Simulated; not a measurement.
# ZnH2O (SMILES [OH][ZnH]) at PBE/aug-cc-pVDZ

What is the vertical singlet–triplet gap of ZnH2O at PBE/aug-cc-pVDZ? 

The calculation is run with an electronic-structure code.

25 further runs of the same task are left out: 25 set aside as unsound or not needed. Runs told in other sessions of the task aren't counted.

**1. The molecule**

The species is ZnH2O (4 atoms), meant as a singlet with charge 0. SMILES: `[OH][ZnH]`. The shape is that of a PBE0-D4/def2-TZVP optimisation.

Bond lengths: O1–Zn2 1.774 Å, O1–H3 0.958 Å, Zn2–H4 1.514 Å. Angles: O1–Zn2–H4 176.0°, Zn2–O1–H3 117.8°.

**2. A single-point energy at PBE/aug-cc-pVDZ**

File job.yaml:

```yaml
crystal:
  periodic: [false, false, false]
  atoms:
    - symbol: O
      position_ang: [0.383200, -0.976300, 0.546000]
    - symbol: Zn
      position_ang: [0.072800, 0.593300, -0.221100]
    - symbol: H
      position_ang: [-0.305200, -1.640400, 0.498600]
    - symbol: H
      position_ang: [-0.095300, 1.963200, -0.843900]
basis:
  gaussian:
    orbitals: aug-cc-pVDZ
output: {orbitals: {seedname: orbitals}}
accuracy: high
hamiltonian:
  xc: {name: PBE}
```

Started as:

```
$ dft run job.yaml --threads 1 --pin off --max-ram 2610MiB --events-out events.jsonl --progress --plain --runs-dir runs
```

The program printed:

```text
Warning: RAYON_NUM_THREADS=1 ignored (pool sized by the plan → 1); use --threads N
Functional definition: PBE
  name "PBE"
  parameter kappa = 0.804
  parameter beta = 0.06672455060314922
  exchange = pbe_x(kappa = kappa, mu = beta*pi^2/3)
  correlation = pbe_c(beta = beta)
1976 factors; integrals over basis functions are off by at most 4.1e-9 eV
mean field evaluation 1: about -50481.0874 eV, gradient 8.5e1 eV
mean field evaluation 2: about -50346.8185 eV, gradient 2.4e2 eV
mean field evaluation 4: about -50489.9887 eV, gradient 3.8e1 eV
mean field evaluation 8: about -50491.6627 eV, gradient 6.5e-1 eV
mean field evaluation 16: about -50491.6650 eV, gradient 1.7e-5 eV
mean field -50491.66499958 eV, -1855.5344642547 hartree, gradient 4.2e-8 eV, S^2 0.000000; 0 other end points of the search recorded, 0 dependent functions left out
reference -50491.66500423 eV, -1855.5344644257 hartree; 20, 20 occupied and 80, 80 virtual orbitals, 1976 factors
Total energy: -50491.66500423 eV, -1855.5344644257 hartree
```

It took 9 s on 1 thread of Arm Neoverse V2, shared host; peak memory 0.25 GiB.

**3. The triplet**

File job.yaml:

```yaml
basis:
  gaussian: {orbitals: aug-cc-pVDZ}
crystal:
  periodic: [false, false, false]
  atoms:
    - {symbol: O, position_ang: [0.383200, -0.976300, 0.546000]}
    - {symbol: Zn, position_ang: [0.072800, 0.593300, -0.221100]}
    - {symbol: H, position_ang: [-0.305200, -1.640400, 0.498600]}
    - {symbol: H, position_ang: [-0.095300, 1.963200, -0.843900]}
magnetization: {spin_polarized: true, initial_magnetization: 2}
hamiltonian: {xc: {name: PBE}}
accuracy: high
output: {orbitals: {seedname: orbitals}}
```

Started as:

```
$ dft run job.yaml --threads 1 --pin off --max-ram 2610MiB --events-out events.jsonl --progress --plain --runs-dir runs
```

The program printed:

```text
Warning: RAYON_NUM_THREADS=1 ignored (pool sized by the plan → 1); use --threads N
Functional definition: PBE
  name "PBE"
  parameter kappa = 0.804
  parameter beta = 0.06672455060314922
  exchange = pbe_x(kappa = kappa, mu = beta*pi^2/3)
  correlation = pbe_c(beta = beta)
1976 factors; integrals over basis functions are off by at most 4.1e-9 eV
mean field evaluation 1: about -50465.4707 eV, gradient 8.5e1 eV
mean field evaluation 2: about -50270.1029 eV, gradient 2.2e2 eV
mean field evaluation 4: about -50459.3538 eV, gradient 7.4e1 eV
mean field evaluation 8: about -50481.2645 eV, gradient 2.7e1 eV
mean field evaluation 16: about -50485.8460 eV, gradient 3.6e0 eV
mean field evaluation 32: about -50484.7891 eV, gradient 9.3e0 eV
mean field evaluation 64: about -50484.5856 eV, gradient 5.2e0 eV
mean field -50485.92822327 eV, -1855.3236416141 hartree, gradient 1.2e-8 eV, S^2 2.004710; 10 other end points of the search recorded, 0 dependent functions left out
reference -50485.92822870 eV, -1855.3236418136 hartree; 21, 19 occupied and 79, 81 virtual orbitals, 1976 factors
Total energy: -50485.92822870 eV, -1855.3236418136 hartree
```

Wall time 29 s (1 thread of Arm Neoverse V2, shared host); peak memory 0.35 GiB.

**4. Summary of results**

At PBE/aug-cc-pVDZ:

| quantity | value |
| --- | --- |
| singlet: total energy | -1855.53446 Eh |
| singlet: HOMO energy | -6.70 eV |
| singlet: LUMO energy | -1.34 eV |
| singlet: HOMO–LUMO gap | 5.35 eV |
| triplet: total energy | -1855.32364 Eh |
| triplet: HOMO energy (highest over α and β) | -2.54 eV |
| triplet: ⟨S²⟩ | 2.005 |
| vertical energy of the triplet above the singlet | 5.737 eV |

What this shows: At this shape the triplet lies 5.74 eV (132 kcal/mol) above the singlet.
